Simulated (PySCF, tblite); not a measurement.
# C₅H₁₃GaSSi: geometry, infrared bands and NMR shifts

What infrared bands and NMR shifts should C₅H₁₃GaSSi (`C[C@@H]1[GaH][CH2]C[C@@H]1S[SiH3]`) show?

Computed with tblite 0.8.0 and PySCF 2.14.0, with density-fitted response routines of our own, on a single molecule in the gas phase. Atoms are numbered from 0 throughout.

## (1) The starting structure

21 atoms, charge 0, multiplicity 1; geometry from: force field or distance geometry start.

Bonds of the start (Å): C0–C1 1.49, C1–Ga2 2.13, Ga2–C3 2.17, C3–C4 1.50, C4–C5 1.50, C5–S6 1.80, S6–Si7 2.16, C5–C1 1.49, C0–H8 1.11, C0–H9 1.12, C0–H10 1.11, C1–H11 1.11, Ga2–H12 1.63, C3–H13 1.07, C3–H14 1.07, C4–H15 1.11, C4–H16 1.12, C5–H17 1.11, Si7–H18 1.48, Si7–H19 1.48, Si7–H20 1.47.

## (2) Optimising the geometry with GFN2-xTB

Job settings and geometry (Å):

```
{"job": {"kind": "relax", "xc": "GFN2-xTB", "basis": "xTB"}, "charge": 0, "multiplicity": 1}
C     -1.436300    -1.978000    -0.215500
C     -1.107300    -0.962700     0.826200
Ga    -2.443100     0.485300     0.015500
C     -0.712800     1.514500    -0.805800
C     -0.072400     1.222000     0.514800
C      0.181800    -0.248100     0.630900
S      1.123100    -0.755300    -0.821400
Si     3.142000    -0.027200    -0.537500
H     -2.340000    -2.529400     0.131200
H     -1.731500    -1.520500    -1.190100
H     -0.606900    -2.678100    -0.437800
H     -1.323900    -1.273400     1.867000
H     -3.095900     1.857900     0.595300
H     -1.228400     2.446000    -0.918000
H     -0.297800     1.042700    -1.674900
H     -0.631900     1.628800     1.388100
H      0.931200     1.727700     0.523100
H      0.827000    -0.424800     1.520700
H      3.222000     0.560500     0.819200
H      3.466700     1.028500    -1.517700
H      4.125500    -1.099600    -0.713800
```

The run is started by

```bash
$ OMP_NUM_THREADS=1 python probes_run.py task.json out
```

One launch serves the whole session: the jobs run in the order shown.

Standard output:

```text
step      E/eV     max force
  0    -637.43727    2.612
  1    -637.75027    1.896
  2    -637.96862    0.967
  3    -638.06026    0.738
  4    -638.13849    0.896
  5    -638.21123    0.822
  6    -638.28482    0.696
  7    -638.35086    0.574
  8    -638.38994    0.361
  9    -638.41254    0.402
 10    -638.43363    0.445
 11    -638.45477    0.357
 12    -638.47395    0.345
 13    -638.49518    0.372
 14    -638.52126    0.369
 15    -638.55028    0.407
 16    -638.57553    0.339
 17    -638.59229    0.263
 18    -638.60518    0.264
 19    -638.61936    0.262
 20    -638.63326    0.256
 21    -638.64479    0.225
 22    -638.65501    0.257
 23    -638.66389    0.249
 24    -638.67090    0.211
 25    -638.67700    0.174
 26    -638.68194    0.131
 27    -638.68564    0.120
 28    -638.68882    0.127
 29    -638.69261    0.138
 30    -638.69766    0.196
 31    -638.70347    0.201
 32    -638.70858    0.199
 33    -638.71295    0.124
 34    -638.71723    0.151
 35    -638.72311    0.194
 36    -638.72975    0.183
 37    -638.73753    0.194
 38    -638.74479    0.176
 39    -638.75171    0.182
 40    -638.75763    0.167
 41    -638.76276    0.140
 42    -638.76793    0.128
 43    -638.77296    0.164
 44    -638.77729    0.140
 45    -638.78089    0.152
 46    -638.78500    0.147
 47    -638.79030    0.151
 48    -638.79482    0.135
 49    -638.79961    0.145
 50    -638.80399    0.157
 51    -638.80867    0.155
 52    -638.81379    0.178
 53    -638.81780    0.170
 54    -638.82250    0.209
 55    -638.82682    0.152
 56    -638.83568    0.143
 57    -638.83996    0.143
 58    -638.84802    0.163
 59    -638.85451    0.169
 60    -638.86335    0.215
 61    -638.87205    0.231
 62    -638.87795    0.278
 63    -638.88808    0.200
 64    -638.89619    0.147
 65    -638.90320    0.135
 66    -638.90848    0.150
 67    -638.91284    0.168
 68    -638.91712    0.189
 69    -638.92417    0.183
 70    -638.93256    0.162
 71    -638.94022    0.200
 72    -638.94621    0.219
 73    -638.95457    0.244
 74    -638.96588    0.246
 75    -638.98398    0.289
 76    -638.99518    0.245
 77    -639.00900    0.256
 78    -639.02234    0.327
 79    -639.04092    0.480
 80    -639.05982    0.419
 81    -639.07928    0.240
 82    -639.08815    0.210
 83    -639.09999    0.210
 84    -639.11913    0.290
 85    -639.13506    0.300
 86    -639.14915    0.232
 87    -639.15807    0.230
 88    -639.16608    0.207
 89    -639.17434    0.237
 90    -639.18591    0.226
 91    -639.19989    0.182
 92    -639.20829    0.257
 93    -639.21612    0.248
 94    -639.22476    0.217
 95    -639.23282    0.164
 96    -639.23889    0.149
 97    -639.24290    0.150
 98    -639.24652    0.127
 99    -639.25114    0.179
100    -639.25973    0.180
101    -639.26433    0.152
102    -639.26945    0.170
103    -639.27332    0.139
104    -639.27808    0.160
105    -639.28313    0.197
106    -639.28811    0.211
107    -639.29221    0.257
108    -639.29666    0.154
109    -639.30047    0.136
110    -639.30296    0.096
111    -639.30496    0.095
112    -639.30847    0.101
113    -639.31133    0.112
114    -639.31405    0.119
115    -639.31668    0.149
116    -639.31848    0.092
117    -639.31979    0.108
118    -639.32130    0.074
119    -639.32423    0.126
120    -639.32587    0.112
121    -639.32833    0.102
122    -639.32964    0.081
123    -639.33046    0.085
124    -639.33112    0.068
125    -639.33201    0.071
126    -639.33308    0.068
127    -639.33421    0.069
128    -639.33532    0.096
129    -639.33659    0.103
130    -639.33836    0.101
131    -639.34080    0.117
132    -639.34351    0.105
133    -639.34602    0.104
134    -639.34841    0.109
135    -639.35122    0.123
136    -639.35503    0.134
137    -639.35993    0.162
138    -639.36502    0.161
139    -639.36907    0.135
140    -639.37076    0.133
141    -639.37282    0.142
142    -639.37493    0.088
143    -639.37666    0.080
144    -639.38113    0.141
145    -639.38349    0.127
146    -639.38715    0.108
147    -639.38958    0.091
148    -639.39271    0.117
149    -639.39568    0.111
150    -639.39837    0.169
151    -639.40040    0.090
152    -639.40181    0.068
153    -639.40291    0.097
154    -639.40399    0.092
155    -639.40513    0.084
156    -639.40620    0.070
157    -639.40695    0.069
158    -639.40778    0.077
159    -639.40843    0.064
160    -639.40905    0.058
161    -639.40963    0.052
162    -639.41018    0.050
163    -639.41072    0.053
164    -639.41135    0.057
165    -639.41209    0.069
166    -639.41275    0.060
167    -639.41322    0.045
168    -639.41354    0.045
169    -639.41386    0.040
170    -639.41419    0.038
171    -639.41444    0.031
172    -639.41459    0.027
173    -639.41470    0.023
174    -639.41483    0.027
175    -639.41498    0.031
176    -639.41513    0.024
177    -639.41525    0.020
178    -639.41534    0.019
179    -639.41545    0.023
180    -639.41560    0.028
181    -639.41578    0.033
182    -639.41596    0.031
183    -639.41615    0.027
184    -639.41637    0.034
185    -639.41663    0.034
186    -639.41691    0.035
187    -639.41717    0.038
188    -639.41742    0.035
189    -639.41765    0.030
190    -639.41788    0.035
191    -639.41806    0.034
192    -639.41822    0.038
193    -639.41836    0.035
194    -639.41847    0.019
195    -639.41854    0.013
196    -639.41858    0.010
197    -639.41860    0.011
198    -639.41863    0.011
199    -639.41866    0.008
```

Along the way: (not every step is listed)

```tsv
step	energy from step 0 (eV)	largest force (eV/Å)
0	0.0000	2.6119
1	-0.3130	1.8957
2	-0.5313	0.9675
3	-0.6230	0.7385
4	-0.7012	0.8964
5	-0.7740	0.8224
6	-0.8475	0.6961
7	-0.9136	0.5743
8	-0.9527	0.3612
26	-1.2447	0.1308
44	-1.3400	0.1397
62	-1.4407	0.2779
80	-1.6225	0.4194
98	-1.8093	0.1270
116	-1.8812	0.0920
134	-1.9111	0.1092
152	-1.9645	0.0680
170	-1.9769	0.0375
188	-1.9801	0.0352
194	-1.9812	0.0189
195	-1.9813	0.0133
196	-1.9813	0.0103
197	-1.9813	0.0110
198	-1.9814	0.0107
199	-1.9814	0.0084
```

Distances of close pairs at the start and the end, largest changes first:

```tsv
bond	before (Å)	after (Å)	change (Å)
Ga2–S6	3.867	2.573	-1.295
Ga2–C3	2.174	2.056	-0.118
C1–Ga2	2.130	2.063	-0.068
C3–C4	1.497	1.545	+0.048
C1–C5	1.487	1.534	+0.047
Ga2–H12	1.627	1.581	-0.045
C5–S6	1.803	1.847	+0.043
C4–C5	1.496	1.536	+0.039
```

The next job starts from the end point, and lists it.

## (3) Vibrational analysis with GFN2-xTB

Job settings and geometry (Å):

```
{"job": {"kind": "ir", "xc": "GFN2-xTB", "basis": "xTB"}, "charge": 0, "multiplicity": 1}
C     -1.552640    -2.198203     0.722005
C     -1.362121    -0.684437     0.678186
Ga    -1.534743     0.339758    -1.103800
C     -0.514683     1.968036    -0.371631
C      0.219893     1.260381     0.788845
C      0.113959    -0.268242     0.684377
S      0.751023    -0.831219    -0.954857
Si     2.690407     0.112940    -1.146250
H     -2.614942    -2.440671     0.738349
H     -1.108836    -2.670656    -0.156223
H     -1.086330    -2.628151     1.612578
H     -1.832491    -0.243773     1.568831
H     -2.180274    -0.012109    -2.503955
H     -1.135270     2.780884     0.016617
H      0.201711     2.432671    -1.058459
H     -0.228389     1.536158     1.747555
H      1.276881     1.548516     0.829413
H      0.720543    -0.757552     1.452850
H      3.325463    -0.103391     0.148490
H      2.556052     1.530526    -1.467124
H      3.285865    -0.654524    -2.226269
```

Standard output:

```text
mode    cm-1     km/mol
  1      53.9      0.79
  2     118.2      4.57
  3     135.2      1.29
  4     150.9      1.05
  5     171.3      6.50
  6     185.6      0.49
  7     196.1     11.65
  8     215.4      0.23
  9     276.4     14.92
 10     331.0     11.68
 11     362.3    114.04
 12     391.7     28.70
 13     421.1    171.99
 14     476.2     31.91
 15     485.2      4.88
 16     534.1     31.43
 17     542.7     26.92
 18     556.4     19.98
 19     576.3     68.61
 20     610.0     66.23
 21     717.8     81.16
 22     738.3    162.82
 23     753.7    327.84
 24     768.8    249.38
 25     838.1      0.66
 26     898.0      3.16
 27     947.6      2.84
 28     972.0     13.72
 29    1032.6      3.25
 30    1063.8      6.74
 31    1081.2      2.58
 32    1116.3      1.42
 33    1117.9      6.12
 34    1146.5     10.09
 35    1190.6     24.20
 36    1220.4     11.32
 37    1240.5     10.12
 38    1290.9      8.27
 39    1320.5      5.27
 40    1410.9      3.61
 41    1461.5      8.49
 42    1483.9      4.47
 43    1492.7      1.90
 44    1497.9      2.62
 45    1553.0    625.78
 46    2290.0    195.55
 47    2309.1    156.21
 48    2363.9    168.27
 49    2859.2     53.04
 50    2896.1      3.77
 51    2905.5     50.37
 52    2913.7    121.78
 53    2933.0     28.88
 54    2953.2     39.96
 55    2954.6     75.88
 56    2983.3     40.39
 57    3005.9     25.50
```

The strongest bands and the atoms that carry them (share of the mass-weighted mode):

```tsv
cm⁻¹	km/mol	atoms
421	172.0	H12 73 %
738	162.8	H20 49 %, H18 43 %
754	327.8	H18 43 %, H19 40 %
769	249.4	H19 48 %, H20 32 %, H18 12 %
1553	625.8	H12 96 %
2290	195.6	H19 95 %
2309	156.2	H18 95 %
2364	168.3	H20 97 %
```

## (4) NMR shieldings: PBE0/pcSseg-1

Settings changed since step 3:

```diff
@@ -1,2 +1,2 @@
-{"job": {"kind": "ir", "xc": "GFN2-xTB", "basis": "xTB"}, "charge": 0, "multiplicity": 1}
+{"job": {"kind": "nmr", "xc": "PBE0", "basis": "pcSseg-1"}, "charge": 0, "multiplicity": 1}
 C     -1.552640    -2.198203     0.722005
```

With the program's defaults for keys left out, this is: GIAO PBE0/pcSseg-1 NMR shielding, non-relativistic, gas phase.

Standard output:

```text
coarse grid: 78184 points
cycle   1  E = -2809.7571797542  dE =  1.786e-01  |g| = 1.031e+00  |ddm| = 4.273e+00
cycle   2  E = -2809.6706781175  dE =  8.650e-02  |g| = 1.236e+00  |ddm| = 1.438e+00
cycle   3  E = -2809.8730277822  dE = -2.023e-01  |g| = 1.076e-01  |ddm| = 9.260e-01
cycle   4  E = -2809.8749498375  dE = -1.922e-03  |g| = 6.104e-02  |ddm| = 1.760e-01
cycle   5  E = -2809.8758634553  dE = -9.136e-04  |g| = 8.805e-03  |ddm| = 7.133e-02
cycle   6  E = -2809.8758807826  dE = -1.733e-05  |g| = 2.770e-03  |ddm| = 1.213e-02
cycle   7  E = -2809.8758827525  dE = -1.970e-06  |g| = 6.151e-04  |ddm| = 3.599e-03
final grid: 162840 points
cycle   8  E = -2809.8759552113  dE = -4.903e-08  |g| = 8.024e-04  |ddm| = 3.374e-03
cycle   9  E = -2809.8759550343  dE =  1.770e-07  |g| = 1.145e-03  |ddm| = 2.295e-03
cycle  10  E = -2809.8759553822  dE = -3.479e-07  |g| = 9.185e-05  |ddm| = 1.352e-03
cycle  11  E = -2809.8759553842  dE = -2.028e-09  |g| = 1.625e-05  |ddm| = 1.077e-04
cycle  12  E = -2809.8759553843  dE = -6.503e-11  |g| = 4.816e-06  |ddm| = 2.603e-05
converged SCF energy = -2809.8759553843

GIAO shielding tensors (ppm)
atom      isotropic    diamagn.    paramagn.     s11        s22        s33       span
  0 C      168.879     244.508     -75.629    155.242    166.282    185.111     29.869
  1 C      149.109     252.131    -103.023    134.180    140.376    172.771     38.590
  2 Ga    1352.564    2637.103   -1284.540   1258.155   1331.116   1468.420    210.266
  3 C      178.754     250.985     -72.231    171.911    176.734    187.619     15.708
  4 C      148.468     249.605    -101.137    132.757    144.035    168.612     35.855
  5 C      115.715     252.261    -136.546     98.920    112.793    135.431     36.511
  6 S      664.096    1060.287    -396.191    517.973    659.917    814.398    296.425
  7 Si     410.783     880.399    -469.616    377.132    404.560    450.657     73.525
  8 H       29.960      28.185       1.775     24.719     27.404     37.757     13.038
  9 H       29.825      29.791       0.034     24.488     30.649     34.338      9.850
 10 H       30.285      29.236       1.050     25.321     27.386     38.149     12.829
 11 H       30.442      33.578      -3.136     23.666     30.155     37.505     13.839
 12 H       25.565      27.809      -2.244     18.854     20.770     37.072     18.218
 13 H       30.656      30.402       0.254     25.541     27.312     39.115     13.575
 14 H       30.701      31.374      -0.673     25.463     28.474     38.166     12.703
 15 H       29.576      32.559      -2.984     24.191     27.462     37.074     12.883
 16 H       29.500      33.244      -3.744     25.227     27.706     35.567     10.341
 17 H       28.258      34.769      -6.511     24.340     25.768     34.666     10.327
 18 H       27.246      29.936      -2.690     23.094     25.206     33.438     10.343
 19 H       27.075      29.852      -2.777     22.116     26.774     32.333     10.217
 20 H       27.328      28.894      -1.567     22.932     24.880     34.171     11.239
```

It took 83 s on 1 thread of Arm Neoverse V2, shared host; peak memory 1.1 GiB.

Shifts follow as δ = σ(reference) − σ, with reference shieldings (ppm) from runs at the same level and on the same kind of geometry: 1H TMS 31.72, 13C TMS 186.9, 29Si TMS 349.2, 33S CS2 504. The references are single molecules in the gas phase. Atoms listed in one row are averaged.

```tsv
atoms	environment	σ (ppm)	δ (ppm)
C5	sp3 CH bonded to S	115.7	71.2
C4	sp3 CH2 in a ring	148.5	38.5
C1	sp3 CH bonded to Ga	149.1	37.8
C0	methyl carbon	168.9	18.0
C3	sp3 CH2 bonded to Ga	178.8	8.2
H12		25.57	6.15
H18, H19, H20	hydrogen on a silicon bonded to S	27.22	4.50
H17	hydrogen on an sp3 CH bonded to S	28.26	3.46
H16	hydrogen on an sp3 CH2 in a ring	29.50	2.22
H15	hydrogen on an sp3 CH2 in a ring	29.58	2.14
H8, H9, H10	hydrogen on a methyl carbon	30.02	1.69
H11	hydrogen on an sp3 CH bonded to Ga	30.44	1.28
H13	hydrogen on an sp3 CH2 bonded to Ga	30.66	1.06
H14	hydrogen on an sp3 CH2 bonded to Ga	30.70	1.02
Ga2		1353	–
S6		664	-160
Si7	silicon bonded to S, 3 H	410.8	-61.6
```

The run also stored atomic charges by several schemes (e):

```tsv
atoms	Mulliken	IAO	Hirshfeld	ESP fit
C0	-0.17	-0.41	-0.13	-0.44
C1	-0.57	-0.37	-0.14	-0.10
Ga2	0.73	0.49	0.34	0.47
C3	-0.55	-0.54	-0.20	-0.55
C4	-0.14	-0.25	-0.08	-0.02
C5	-0.36	-0.16	-0.03	-0.14
S6	-0.27	-0.09	0.00	-0.21
Si7	0.47	0.55	0.32	0.36
```

Mayer bond orders: C0–C1 1.03, C1–Ga2 0.72, Ga2–C3 0.82, C3–C4 0.98, C4–C5 0.97, C5–S6 0.94, S6–Si7 0.87, C5–C1 0.92.

Ring of atoms C1, Ga2, C3, C4, C5: NICS(0) -5.2, NICS(1) -7.4, NICS(1)zz -12.3 ppm (means of both faces; NICS(1) differs between them: -12.0 and -2.7).

The two faces differ (NICS(1)zz -22.4 and -2.3 ppm).

Orbitals, density, ELF and potential are computed afterwards from the orbital file.

Frontier orbitals at PBE0/pcSseg-1, with the share of their density that lies nearest to each atom:

```tsv
orbital	energy (eV)	lies on
HOMO	-6.52	C1 29 %; C3 19 %; Ga2 17 %
LUMO	-0.46	Ga2 22 %; S6 16 %; Si7 13 %
```

ELF in a plane through or near 6 of the atoms.

Ten even steps from '0' (0.00) to '9' (1.00):
```
0000000000000000000000000000
0000000000000000000000000000
0000000000001000000000000000
0000000000189940000000000000
0000000000299971000000000000
0000000146489951000000000000
0000000299925652111000000000
0000000059954742354100000000
0000376000123212786300000000
0001999960000113746316980000
0002999994245653468689994000
0000699511773472045159994000
0000132435583374069754540000
0000024110378985058741000000
0000037763126873003200000000
0000024541002430000000000000
0000001100000000000000000000
0000000000000000000000000000
0000000000000000000000000000
0000000000000000000000000000
```
The map spans 12.4 Å across and 11.1 Å up, centred on the molecule. Atoms in the plane (x, y in Å): C0 (2.6, -0.9), C3 (-0.8, 1.9), Si7 (-2.5, -1.5), H8 (3.6, -0.5), H13 (-0.6, 2.9), H19 (-3.3, -0.2).

log10 of the density (e/Å³) in the same plane.

Ten even steps from '0' (-4.0) to '9' (2.0):
```
0000000000000000000000000000
0000000000000000000000000000
0000000001122221000000000000
0000000012344432100000000000
0000000223456543211000000000
0000001244566654322210000000
0000012345678655443321000000
0000122345666655554432100000
0001234444555555665543321000
0012345554445556676555432100
0012456655556666666666653100
0012456666666665566776653100
0012345797666665456665542100
0012345666556654455554321000
0001345555444444334433210000
0001234444333332222221100000
0000122332222211000000000000
0000011111100000000000000000
0000000000000000000000000000
0000000000000000000000000000
```
The map spans 12.4 Å across and 11.1 Å up, centred on the molecule. Atoms in the plane (x, y in Å): C0 (2.6, -0.9), C3 (-0.8, 1.9), Si7 (-2.5, -1.5), H8 (3.6, -0.5), H13 (-0.6, 2.9), H19 (-3.3, -0.2).

On the surface of density 0.002 e/bohr³ the electrostatic potential runs from -0.65 V near S6 to 1.59 V near Ga2.

## (5) What came out

| quantity | value |
| --- | --- |
| strongest single infrared mode (GFN2-xTB) | 1553 cm⁻¹, 626 km/mol |
| zero-point energy (GFN2-xTB) | 97.9 kcal/mol |
| 13C shifts against TMS (PBE0/pcSseg-1) | 71.2, 38.5, 37.8, 18.0, 8.2 ppm |
| 1H shifts against TMS (PBE0/pcSseg-1, means over atoms taken as alike) | 6.15, 4.50, 3.46, 2.22, 2.14, 1.69, 1.28, 1.06, 1.02 ppm |
| 33S shifts against CS2 (PBE0/pcSseg-1) | -160 ppm |
| 29Si shifts against TMS (PBE0/pcSseg-1) | -61.6 ppm |
| shieldings of Ga (PBE0/pcSseg-1) | Ga2 1352.6 ppm |
| surface potential, least and greatest | -0.65 V and 1.59 V |

In words: The optimisation took 199 steps and gained 1.981 eV; among the close pairs (by a distance rule), Ga2–S6 changed most, from 3.867 to 2.573 Å. All 57 modes are real, so the xTB geometry is a minimum. The strongest single mode, at 1553 cm⁻¹, moves mainly H12. GFN2-xTB is a fitted tight-binding method: band positions and strengths are rough. Its intensities can rank the bands wrongly. At PBE0/pcSseg-1: The largest span, 296 ppm, is at S6, where the paramagnetic term is -396 ppm. By nearest atom (PBE0/pcSseg-1), the HOMO sits on C1 29 %; C3 19 % and the LUMO on Ga2 22 %; S6 16 %. Spin-orbit coupling is left out, which matters for shieldings and couplings at and beside the heavy atoms.
